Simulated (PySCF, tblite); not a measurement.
# C4H2BrClP2: geometry, infrared bands and NMR shifts

Wanted: the infrared bands and NMR shifts of C4H2BrClP2 (`Clc1pccc(Br)p1`), by calculation.

Computed with tblite 0.8.0 and PySCF 2.14.0, with density-fitted response routines of our own, on a single molecule in the gas phase. Atoms count from 0, in the outputs and in this text.

### 1 The starting structure

10 atoms, charge 0, multiplicity 1; geometry from: force field or distance geometry start.

Bonds of the start (Å): Cl0–C1 1.77, C1–P2 1.72, P2–C3 1.74, C3–C4 1.39, C4–C5 1.38, C5–Br6 1.91, C5–P7 1.75, P7–C1 1.73, C3–H8 1.08, C4–H9 1.09.

### 2 Optimising the geometry with GFN2-xTB

Job settings and geometry (Å):

```
{"job": {"kind": "relax", "xc": "GFN2-xTB", "basis": "xTB"}, "charge": 0, "multiplicity": 1}
Cl     3.709100    -0.892300    -0.074400
C      1.997400    -0.445100    -0.050200
P      1.413400     1.175500    -0.015400
C     -0.312000     1.409200     0.004700
C     -1.251100     0.389400     0.030500
C     -0.932600    -0.949700     0.005600
Br    -2.375700    -2.207000     0.021700
P      0.695000    -1.580600    -0.020500
H     -0.634700     2.435600     0.027300
H     -2.299900     0.669600     0.048000
```

Started as:

```
> OMP_NUM_THREADS=1 python probes_run.py task.json out
```

This one command runs all jobs of the session in turn.

Output:

```text
step      E/eV     max force
  0    -630.21212    3.862
  1    -630.60578    2.059
  2    -630.91401    1.307
  3    -631.01298    1.121
  4    -631.12992    0.981
  5    -631.19683    1.098
  6    -631.22795    0.709
  7    -631.24136    0.276
  8    -631.24634    0.151
  9    -631.24912    0.122
 10    -631.25060    0.088
 11    -631.25122    0.067
 12    -631.25148    0.041
 13    -631.25161    0.039
 14    -631.25174    0.040
 15    -631.25188    0.039
 16    -631.25198    0.025
 17    -631.25202    0.013
 18    -631.25203    0.005
```

The steps of the relaxation:

```csv
step,energy from step 0 (eV),largest force (eV/Å)
0,0.0000,3.8617
1,-0.3937,2.0588
2,-0.7019,1.3068
3,-0.8009,1.1208
4,-0.9178,0.9811
5,-0.9847,1.0982
6,-1.0158,0.7093
7,-1.0292,0.2756
8,-1.0342,0.1513
9,-1.0370,0.1221
10,-1.0385,0.0877
11,-1.0391,0.0668
12,-1.0394,0.0408
13,-1.0395,0.0390
14,-1.0396,0.0399
15,-1.0398,0.0390
16,-1.0399,0.0248
17,-1.0399,0.0130
18,-1.0399,0.0051
```

Close pairs (by a distance rule), those that changed most:

| bond | before (Å) | after (Å) | change (Å) |
| --- | --- | --- | --- |
| Cl0–C1 | 1.769 | 1.743 | -0.026 |
| C1–P2 | 1.723 | 1.742 | +0.019 |
| C1–P7 | 1.728 | 1.739 | +0.011 |
| C3–C4 | 1.387 | 1.379 | -0.007 |
| C3–H8 | 1.076 | 1.083 | +0.007 |
| P2–C3 | 1.741 | 1.736 | -0.005 |
| C4–C5 | 1.377 | 1.381 | +0.004 |
| C5–Br6 | 1.914 | 1.918 | +0.004 |

The end geometry stands in the next job.

### 3 Infrared spectrum with GFN2-xTB

Job settings and geometry (Å):

```
{"job": {"kind": "ir", "xc": "GFN2-xTB", "basis": "xTB"}, "charge": 0, "multiplicity": 1}
Cl     3.444791    -0.848149    -0.070933
C      1.762868    -0.392600    -0.037377
P      1.498424     1.329525    -0.021286
C     -0.235289     1.407469     0.012127
C     -1.156002     0.380377     0.022022
C     -0.848263    -0.965952     0.006523
Br    -2.316069    -2.200110     0.022963
P      0.699023    -1.768108    -0.027287
H     -0.634834     2.414214     0.026612
H     -2.205767     0.647989     0.044107
```

Output:

```text
mode    cm-1     km/mol
  1      79.4      0.71
  2     109.4      1.08
  3     137.4      0.61
  4     216.9      2.06
  5     237.2      0.08
  6     276.1      0.03
  7     285.0      2.70
  8     369.9      0.61
  9     464.6      0.97
 10     468.2      0.47
 11     536.1      0.95
 12     696.2      6.52
 13     772.2     13.45
 14     812.1      0.14
 15     820.3     32.14
 16     860.8     10.98
 17     898.7      0.40
 18    1014.7     33.69
 19    1184.1      1.41
 20    1289.2      6.36
 21    1396.0      1.43
 22    1449.8     25.06
 23    3038.1     12.01
 24    3049.0      6.36
```

Which atoms move in the most intense modes:

```
cm⁻¹  km/mol                      atoms
 696     6.5  C4 48 %, P7 21 %, P2 12 %
 772    13.4           H8 57 %, H9 21 %
 820    32.1  C1 53 %, C5 21 %, P7 13 %
 861    11.0  C5 50 %, C1 22 %, C3 18 %
1015    33.7                    C1 72 %
1289     6.4           H9 68 %, C5 21 %
1450    25.1  C4 63 %, C3 16 %, C5 12 %
3038    12.0           H9 64 %, H8 29 %
```

### 4 NMR shieldings: PBE0/pcSseg-1

Settings changed since step 3:

```diff
@@ -1,2 +1,2 @@
-{"job": {"kind": "ir", "xc": "GFN2-xTB", "basis": "xTB"}, "charge": 0, "multiplicity": 1}
+{"job": {"kind": "nmr", "xc": "PBE0", "basis": "pcSseg-1"}, "charge": 0, "multiplicity": 1}
 Cl     3.444791    -0.848149    -0.070933
```

Method: GIAO PBE0/pcSseg-1 NMR shielding, non-relativistic, gas phase.

Output:

```text
coarse grid: 52136 points
cycle   1  E = -3869.3958232594  dE =  8.736e-02  |g| = 7.368e-01  |ddm| = 3.911e+00
cycle   2  E = -3869.3741849448  dE =  2.164e-02  |g| = 5.376e-01  |ddm| = 7.120e-01
cycle   3  E = -3869.3974604043  dE = -2.328e-02  |g| = 3.135e-01  |ddm| = 7.159e-01
cycle   4  E = -3869.4252252005  dE = -2.776e-02  |g| = 7.122e-02  |ddm| = 3.852e-01
cycle   5  E = -3869.4263284488  dE = -1.103e-03  |g| = 2.211e-02  |ddm| = 9.270e-02
cycle   6  E = -3869.4264486250  dE = -1.202e-04  |g| = 8.294e-03  |ddm| = 2.980e-02
cycle   7  E = -3869.4264655866  dE = -1.696e-05  |g| = 2.602e-03  |ddm| = 1.065e-02
cycle   8  E = -3869.4264675586  dE = -1.972e-06  |g| = 6.224e-04  |ddm| = 3.731e-03
final grid: 104248 points
cycle   9  E = -3869.4264996691  dE =  1.137e-07  |g| = 9.219e-04  |ddm| = 2.470e-03
cycle  10  E = -3869.4264990918  dE =  5.773e-07  |g| = 1.619e-03  |ddm| = 3.379e-03
cycle  11  E = -3869.4264998996  dE = -8.078e-07  |g| = 3.226e-04  |ddm| = 2.245e-03
cycle  12  E = -3869.4264999252  dE = -2.563e-08  |g| = 3.109e-05  |ddm| = 2.927e-04
cycle  13  E = -3869.4264999255  dE = -2.610e-10  |g| = 8.675e-06  |ddm| = 4.512e-05
converged SCF energy = -3869.4264999255

GIAO shielding tensors (ppm)
atom      isotropic    diamagn.    paramagn.     s11        s22        s33       span
  0 Cl     600.854    1144.464    -543.610    352.774    604.689    845.098    492.324
  1 C      -37.280     263.226    -300.506   -256.751     25.098    119.813    376.564
  2 P       69.829     965.652    -895.823   -227.247    -55.214    491.947    719.194
  3 C       22.219     261.664    -239.445   -132.747     31.884    167.520    300.268
  4 C       45.836     249.837    -204.001    -58.788     34.406    161.889    220.677
  5 C        2.630     259.310    -256.680   -135.635     31.381    112.142    247.777
  6 Br    1805.248    3120.832   -1315.584   1289.153   1379.445   2747.146   1457.994
  7 P       59.200     964.826    -905.626   -214.867    -34.335    426.801    641.668
  8 H       22.579      29.885      -7.305     20.179     20.700     26.859      6.679
  9 H       23.275      29.826      -6.551     17.204     22.573     30.047     12.843
```

It took 63 s on 1 thread of Arm Neoverse N1, shared host; peak memory 0.87 GiB.

Shifts follow as δ = σ(reference) − σ, with reference shieldings (ppm) from runs at the same level and on the same kind of geometry: 1H TMS 31.72, 13C TMS 186.9, 31P H3PO4 318.4, 35Cl HCl 950, 79Br HBr 2622. The references are single molecules in the gas phase, so shifts against H2O, NH3, PH3, H3PO4 or CFCl3 are not on the usual liquid scales and can be off by tens of ppm.

```
atoms                                     environment  σ (ppm)  δ (ppm)  δ scaled to CDCl3
   C1                aromatic carbon bearing chlorine    -37.3    224.2              216.9
   C5                 aromatic carbon bearing bromine      2.6    184.3              163.1
   C3                                     aromatic CH     22.2    164.7              158.8
   C4                                     aromatic CH     45.8    141.1              135.8
   H8                      hydrogen on an aromatic CH    22.58     9.14               8.72
   H9                      hydrogen on an aromatic CH    23.27     8.44               8.06
  Cl0                            chlorine bonded to C      601      349                  –
   P7  phosphorus bonded to 2 C, in a 6-membered ring     59.2    259.2                  –
   P2  phosphorus bonded to 2 C, in a 6-membered ring     69.8    248.5                  –
  Br6                             bromine bonded to C     1805      817                  –
```

The scaled column applies a straight-line fit of computed shieldings to shifts measured in CDCl3, with any fitted terms for Cl, Br or S neighbours (root-mean-square error 0.16 ppm for H, 1.9 ppm for C).

Charges from the same density, by scheme (e):

```
atoms  Mulliken    IAO  Hirshfeld  ESP fit
  Cl0     -0.02   0.00      -0.03    -0.07
   C1     -0.68  -0.48      -0.10     0.21
   P2      0.58   0.42       0.11    -0.18
   C3     -0.39  -0.37      -0.09     0.16
   C4      0.07  -0.13      -0.05    -0.41
   C5     -0.46  -0.27      -0.05     0.15
  Br6     -0.05   0.03       0.00    -0.03
   P7      0.67   0.45       0.10    -0.12
```

Mayer bond orders: Cl0–C1 1.02, C1–P2 1.21, P2–C3 1.30, C3–C4 1.47, C4–C5 1.34, C5–Br6 1.06, C5–P7 1.22, P7–C1 1.22.

Ring of atoms C1, P2, C3, C4, C5, P7: NICS(0) -7.0, NICS(1) -9.3, NICS(1)zz -21.6 ppm (means of both faces).

The fields below are evaluated on a grid from the run's orbitals.

Frontier orbitals at PBE0/pcSseg-1, with the share of their density that lies nearest to each atom:

```
orbital  energy (eV)                                   lies on
   HOMO        -7.42                Br6 28 %; P2 26 %; C5 17 %
   LUMO        -2.66  P7 29 %; P2 20 %; C3, C5 about 19 % each
```

ELF in a plane through or near 10 of the atoms.

Values, 10 rows by 14 columns:
```
0.00 0.00 0.00 0.00 0.00 0.00 0.00 0.00 0.00 0.00 0.00 0.00 0.00 0.00
0.00 0.00 0.00 0.00 0.01 0.04 0.00 0.01 0.01 0.00 0.00 0.00 0.00 0.00
0.00 0.00 0.00 0.18 0.90 0.90 0.11 0.91 0.99 0.18 0.00 0.00 0.00 0.00
0.00 0.00 0.00 0.18 0.96 0.13 0.55 0.63 0.87 0.01 0.01 0.00 0.00 0.00
0.00 0.06 0.61 0.41 0.26 0.59 0.45 0.73 0.38 0.99 0.99 0.02 0.00 0.00
0.00 0.13 0.83 0.41 0.81 0.47 0.32 0.47 0.88 0.43 0.10 0.00 0.00 0.00
0.00 0.06 0.73 0.78 0.26 0.71 0.44 0.82 0.49 0.60 0.82 0.57 0.00 0.00
0.00 0.00 0.25 0.41 0.05 0.92 0.30 0.21 0.62 0.67 0.49 0.56 0.00 0.00
0.00 0.00 0.00 0.00 0.11 0.89 0.92 0.03 0.78 0.86 0.56 0.09 0.00 0.00
0.00 0.00 0.00 0.00 0.00 0.01 0.02 0.00 0.17 0.28 0.06 0.00 0.00 0.00
```
The map spans 12.2 Å across and 9.9 Å up, centred on the molecule. Atoms in the plane (x, y in Å): Cl0 (-3.5, -0.6), C1 (-1.8, -0.3), P2 (-1.4, 1.4), C3 (0.3, 1.4), C4 (1.2, 0.3), C5 (0.8, -1.0), Br6 (2.2, -2.3), P7 (-0.8, -1.7), H8 (0.8, 2.4), H9 (2.2, 0.5).

On the surface of density 0.002 e/bohr³ the electrostatic potential runs from -0.36 V near Cl0 to 1.33 V near H8.

### 5 Outcome

| quantity | value |
| --- | --- |
| strongest single infrared mode (GFN2-xTB) | 1015 cm⁻¹, 34 km/mol |
| zero-point energy (GFN2-xTB) | 29.3 kcal/mol |
| 13C shifts against TMS (PBE0/pcSseg-1) | 224.2, 184.3, 164.7, 141.1 ppm |
| 1H shifts against TMS (PBE0/pcSseg-1) | 9.14, 8.44 ppm |
| 35Cl shifts against HCl (PBE0/pcSseg-1) | 349 ppm |
| 31P shifts against H3PO4 (PBE0/pcSseg-1) | 259.2, 248.5 ppm |
| 79Br shifts against HBr (PBE0/pcSseg-1) | 817 ppm |
| surface potential, least and greatest | -0.36 V and 1.33 V |

What this shows: Relaxing lowered the energy by 1.040 eV in 18 steps; the close pair that moved most is Cl0–C1, from 1.769 to 1.743 Å. No mode is imaginary among the 24: a minimum at this level. The strongest single mode, at 1015 cm⁻¹, moves mainly C1. GFN2-xTB is a fitted tight-binding method: band positions and strengths are rough. Its intensities can rank the bands wrongly. C5 stands next to heavy halogen, whose spin-orbit shielding this run leaves out, so the computed shift lies too far downfield, most of all for carbon beside Br or I. At PBE0/pcSseg-1: The largest span, 1458 ppm, is at Br6, where the paramagnetic term is -1316 ppm. NICS(1)zz of -22 ppm above the planar ring from C1 marks a diatropic (aromatic) ring current. At PBE0/pcSseg-1, counted by nearest atom on the grid, the HOMO lies on Br6 28 %; P2 26 %, the LUMO on P7 29 %; P2 20 %. Spin-orbit coupling is left out, which matters for shieldings and couplings at and beside the heavy atoms.
